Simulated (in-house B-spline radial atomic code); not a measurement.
# At: a test of the number of damped steps

How far can the number of damped steps be changed before the At run goes wrong?

The numbers are computed with in-house B-spline radial atomic code version 1 (scalar-relativistic (spin-free one-electron X2C) BLYP, spherical fractional occupations, Fermi nucleus, basis-set limit), except any that are marked as measured or tabulated.

**1. The system**

```
element       : astatine (Z = 85)
charge        : 0
electrons     : 85
configuration : [Xe] 4f14 5d10 6s2 6p5
Hamiltonian   : scalar-relativistic (X2C)
nucleus       : Fermi, rms radius 5.539 fm
```

Outer shells as boxes (Hund's rule):

[Xe] 4f14 5d10 6s2 6p5
```
[Xe] core
4f [↑↓][↑↓][↑↓][↑↓][↑↓][↑↓][↑↓]
5d [↑↓][↑↓][↑↓][↑↓][↑↓]
6s [↑↓]
6p [↑↓][↑↓][↑ ]
```

The boxes only draw the filling; these runs are spin-restricted and spherical.

A run counts as converged when the orbital gradient is under the tolerance times 85 hartree (or under the basis's noise floor) and the energy moved by less than 1e-8 hartree times the root of its size. Energy differences under 7e-05 hartree are noise.

Input settings:

```ini
Z = 85
electrons = 85.0
configuration = [Xe] 4f14 5d10 6s2 6p5
hamiltonian = x2c
method = b88,lyp
spin_polarised = False
nucleus = fermi
rms_radius = 5.539118752509976
mass_number = 210
atomic_mass = 209.987147423
speed_of_light = 137.035999084
knot_spacing = 0.22
spline_order = 8
gauss_points = 12
box_radius = 50
max_iterations = 70
damping = 0.5
damped_steps = 3
diis_vectors = 10
tolerance = 1e-08
start = Thomas-Fermi
```

This reference run was done before. Its total energy is -22875.100518 hartree, and its levels are (the highest eight at most):

```csv
orbital,occupation,energy (eV),<r> (bohr)
4p,6,-759.41,0.3873
4d,10,-486.79,0.4066
4f,14,-193.77,0.4181
5s,2,-185.34,0.7896
5p,6,-117.09,0.8930
5d,10,-39.193,1.125
6s,2,-19.079,1.956
6p,5,-6.532,2.640
```

**2. Number of damped steps 0**

Changes to the settings of step 1:

```diff
@@ -17,3 +17,3 @@
 damping = 0.5
-damped_steps = 3
+damped_steps = 0
 diis_vectors = 10
```

On the command line:

```bash
$ python run_scf.py task.json out
```

task.json lists these runs, among others, and the program works through them in turn.

Main fields of the result record, rounded:

```text
{
  "status": "converged",
  "scf [iteration, energy, orbital gradient]": [
    [1, -22874.0257978, 0.983],
    [2, -22874.4240325, 0.184],
    [3, -22874.6318999, 0.158],
    [4, -22875.0952794, 0.00901],
    [5, -22875.0990791, 0.00497],
    [6, -22875.1005134, 0.000259],
    [7, -22875.1005176, 3.08e-05],
    [8, -22875.1005177, 8.47e-07]
  ],
  "energy [hartree]": {"total": -22875.1005177, "kinetic": 27007.5232018, "nuclear": -58225.211236, "coulomb": 8765.00923613, "xc": -422.421719585},
  "orbitals [hartree, bohr; first row names the columns]": [
    ["name", "occ", "eps", "<r>"],
    ["1s", 2.0, -3509.6295, 0.014397],
    ["2s", 2.0, -636.112, 0.063373],
    ["2p", 6.0, -544.37098, 0.058094],
    ["3s", 2.0, -155.22455, 0.16531],
    ["3p", 6.0, -129.04382, 0.16746],
    ["3d", 10.0, -102.08036, 0.15275],
    ["4s", 2.0, -36.54151, 0.3633],
    ["4p", 6.0, -27.907632, 0.38725],
    ["4d", 10.0, -17.889316, 0.40661],
    ["5s", 2.0, -6.8112398, 0.78957],
    ["5p", 6.0, -4.3029247, 0.89302],
    ["4f", 14.0, -7.1208639, 0.4181],
    ["5d", 10.0, -1.4403154, 1.1249],
    ["6s", 2.0, -0.70113803, 1.956],
    ["6p", 5.0, -0.2400575, 2.6404]
  ],
  "sum_r [bohr^k]": {"-1": 715.6382, "1": 51.63668, "2": 76.86526},
  "energy_minus_base [hartree]": 4.11091605e-10
}
```

It took 0.22 s on 1 thread, shared host.

energy_minus_base is the energy less that of the reference run.

**3. Number of damped steps 1**

Changes to the settings of step 2:

```diff
@@ -17,3 +17,3 @@
 damping = 0.5
-damped_steps = 0
+damped_steps = 1
 diis_vectors = 10
```

Main fields:

```text
{
  "status": "converged",
  "scf [iteration, energy, orbital gradient]": [
    [1, -22874.0257978, 0.983],
    [2, -22874.4240325, 0.184],
    [3, -22874.2311685, 0.216],
    [4, -22875.0922294, 0.0107],
    [5, -22875.0984995, 0.00588],
    [6, -22875.1005149, 0.000192],
    [7, -22875.1005174, 7.12e-05],
    [8, -22875.1005177, 1.91e-06],
    [9, -22875.1005177, 6.13e-08]
  ],
  "energy [hartree]": {"total": -22875.1005177, "kinetic": 27007.5234025, "nuclear": -58225.2118291, "coulomb": 8765.00963713, "xc": -422.421728176},
  "orbitals [hartree, bohr; first row names the columns]": [
    ["name", "occ", "eps", "<r>"],
    ["1s", 2.0, -3509.6295, 0.014397],
    ["2s", 2.0, -636.112, 0.063373],
    ["2p", 6.0, -544.37097, 0.058094],
    ["3s", 2.0, -155.22454, 0.16531],
    ["3p", 6.0, -129.04381, 0.16746],
    ["3d", 10.0, -102.08035, 0.15275],
    ["4s", 2.0, -36.541506, 0.3633],
    ["4p", 6.0, -27.907627, 0.38725],
    ["4d", 10.0, -17.889312, 0.40661],
    ["5s", 2.0, -6.8112365, 0.78957],
    ["5p", 6.0, -4.3029215, 0.89302],
    ["4f", 14.0, -7.1208594, 0.4181],
    ["5d", 10.0, -1.4403123, 1.1249],
    ["6s", 2.0, -0.70113572, 1.956],
    ["6p", 5.0, -0.24005582, 2.6404]
  ],
  "sum_r [bohr^k]": {"-1": 715.6382, "1": 51.63666, "2": 76.86508},
  "energy_minus_base [hartree]": 3.74711817e-10
}
```

It took 0.23 s on 1 thread, shared host.

**4. Number of damped steps 8**

Changes to the settings of step 3:

```diff
@@ -17,3 +17,3 @@
 damping = 0.5
-damped_steps = 1
+damped_steps = 8
 diis_vectors = 10
```

Main fields:

```text
{
  "status": "converged",
  "scf [iteration, energy, orbital gradient]": [
    [1, -22874.0257978, 0.983],
    [2, -22874.4240325, 0.184],
    [3, -22875.0873755, 0.0259],
    [4, -22875.1000889, 0.0129],
    [5, -22875.1004761, 0.00568],
    [6, -22875.1005113, 0.00261],
    [7, -22875.1005165, 0.00119],
    [8, -22875.1005174, 0.000548],
    [9, -22875.1005176, 0.000252],
    [10, -22875.1005177, 1.94e-05],
    [11, -22875.1005177, 8.25e-07]
  ],
  "energy [hartree]": {"total": -22875.1005177, "kinetic": 27007.5233723, "nuclear": -58225.211899, "coulomb": 8765.00973885, "xc": -422.421729847},
  "orbitals [hartree, bohr; first row names the columns]": [
    ["name", "occ", "eps", "<r>"],
    ["1s", 2.0, -3509.6295, 0.014397],
    ["2s", 2.0, -636.11199, 0.063373],
    ["2p", 6.0, -544.37097, 0.058094],
    ["3s", 2.0, -155.22454, 0.16531],
    ["3p", 6.0, -129.04381, 0.16746],
    ["3d", 10.0, -102.08035, 0.15275],
    ["4s", 2.0, -36.541505, 0.3633],
    ["4p", 6.0, -27.907626, 0.38725],
    ["4d", 10.0, -17.889311, 0.40661],
    ["5s", 2.0, -6.8112358, 0.78957],
    ["5p", 6.0, -4.3029207, 0.89302],
    ["4f", 14.0, -7.1208583, 0.4181],
    ["5d", 10.0, -1.4403113, 1.1249],
    ["6s", 2.0, -0.70113467, 1.956],
    ["6p", 5.0, -0.24005498, 2.6404]
  ],
  "sum_r [bohr^k]": {"-1": 715.6382, "1": 51.63664, "2": 76.86497},
  "energy_minus_base [hartree]": 3.89263732e-10
}
```

It took 0.24 s on 1 thread, shared host.

**5. Number of damped steps 30**

Changes to the settings of step 4:

```diff
@@ -17,3 +17,3 @@
 damping = 0.5
-damped_steps = 8
+damped_steps = 30
 diis_vectors = 10
```

Main fields:

```text
{
  "status": "converged",
  "scf [iteration, energy, orbital gradient]": [
    [1, -22874.0257978, 0.983],
    [2, -22874.4240325, 0.184],
    [3, -22875.0873755, 0.0259],
    [4, -22875.1000889, 0.0129],
    [5, -22875.1004761, 0.00568],
    [6, -22875.1005113, 0.00261],
    [7, -22875.1005165, 0.00119],
    [8, -22875.1005174, 0.000548],
    [9, -22875.1005176, 0.000252],
    [10, -22875.1005176, 0.000116],
    [11, -22875.1005177, 5.38e-05],
    [12, -22875.1005177, 2.5e-05],
    [13, -22875.1005177, 1.16e-05],
    [14, -22875.1005177, 5.41e-06],
    [15, -22875.1005177, 2.53e-06],
    [16, -22875.1005177, 1.18e-06],
    [17, -22875.1005177, 5.54e-07]
  ],
  "energy [hartree]": {"total": -22875.1005177, "kinetic": 27007.5233382, "nuclear": -58225.211791, "coulomb": 8765.0096634, "xc": -422.421728216},
  "orbitals [hartree, bohr; first row names the columns]": [
    ["name", "occ", "eps", "<r>"],
    ["1s", 2.0, -3509.6295, 0.014397],
    ["2s", 2.0, -636.112, 0.063373],
    ["2p", 6.0, -544.37097, 0.058094],
    ["3s", 2.0, -155.22454, 0.16531],
    ["3p", 6.0, -129.04381, 0.16746],
    ["3d", 10.0, -102.08035, 0.15275],
    ["4s", 2.0, -36.541505, 0.3633],
    ["4p", 6.0, -27.907627, 0.38725],
    ["4d", 10.0, -17.889312, 0.40661],
    ["5s", 2.0, -6.8112361, 0.78957],
    ["5p", 6.0, -4.3029211, 0.89302],
    ["4f", 14.0, -7.120859, 0.4181],
    ["5d", 10.0, -1.4403119, 1.1249],
    ["6s", 2.0, -0.70113549, 1.956],
    ["6p", 5.0, -0.24005565, 2.6404]
  ],
  "sum_r [bohr^k]": {"-1": 715.6382, "1": 51.63665, "2": 76.86506},
  "energy_minus_base [hartree]": 3.71073838e-10
}
```

It took 0.32 s on 1 thread, shared host.

**6. What each setting did**

| run | outcome | iterations | energy less the reference (hartree) |
| --- | --- | --- | --- |
| reference | converged | 10 | 0 |
| number of damped steps 0 | converged | 8 | below noise |
| number of damped steps 1 | converged | 9 | below noise |
| number of damped steps 8 | converged | 11 | below noise |
| number of damped steps 30 | converged | 17 | below noise |

Of 4 changed inputs, 4 gave the reference energy within 7e-05 hartree. Among the runs that reach the reference energy the iterations number 8 to 17, against 10: this setting changes the number of steps, not the answer. No value tried here spoils the result.
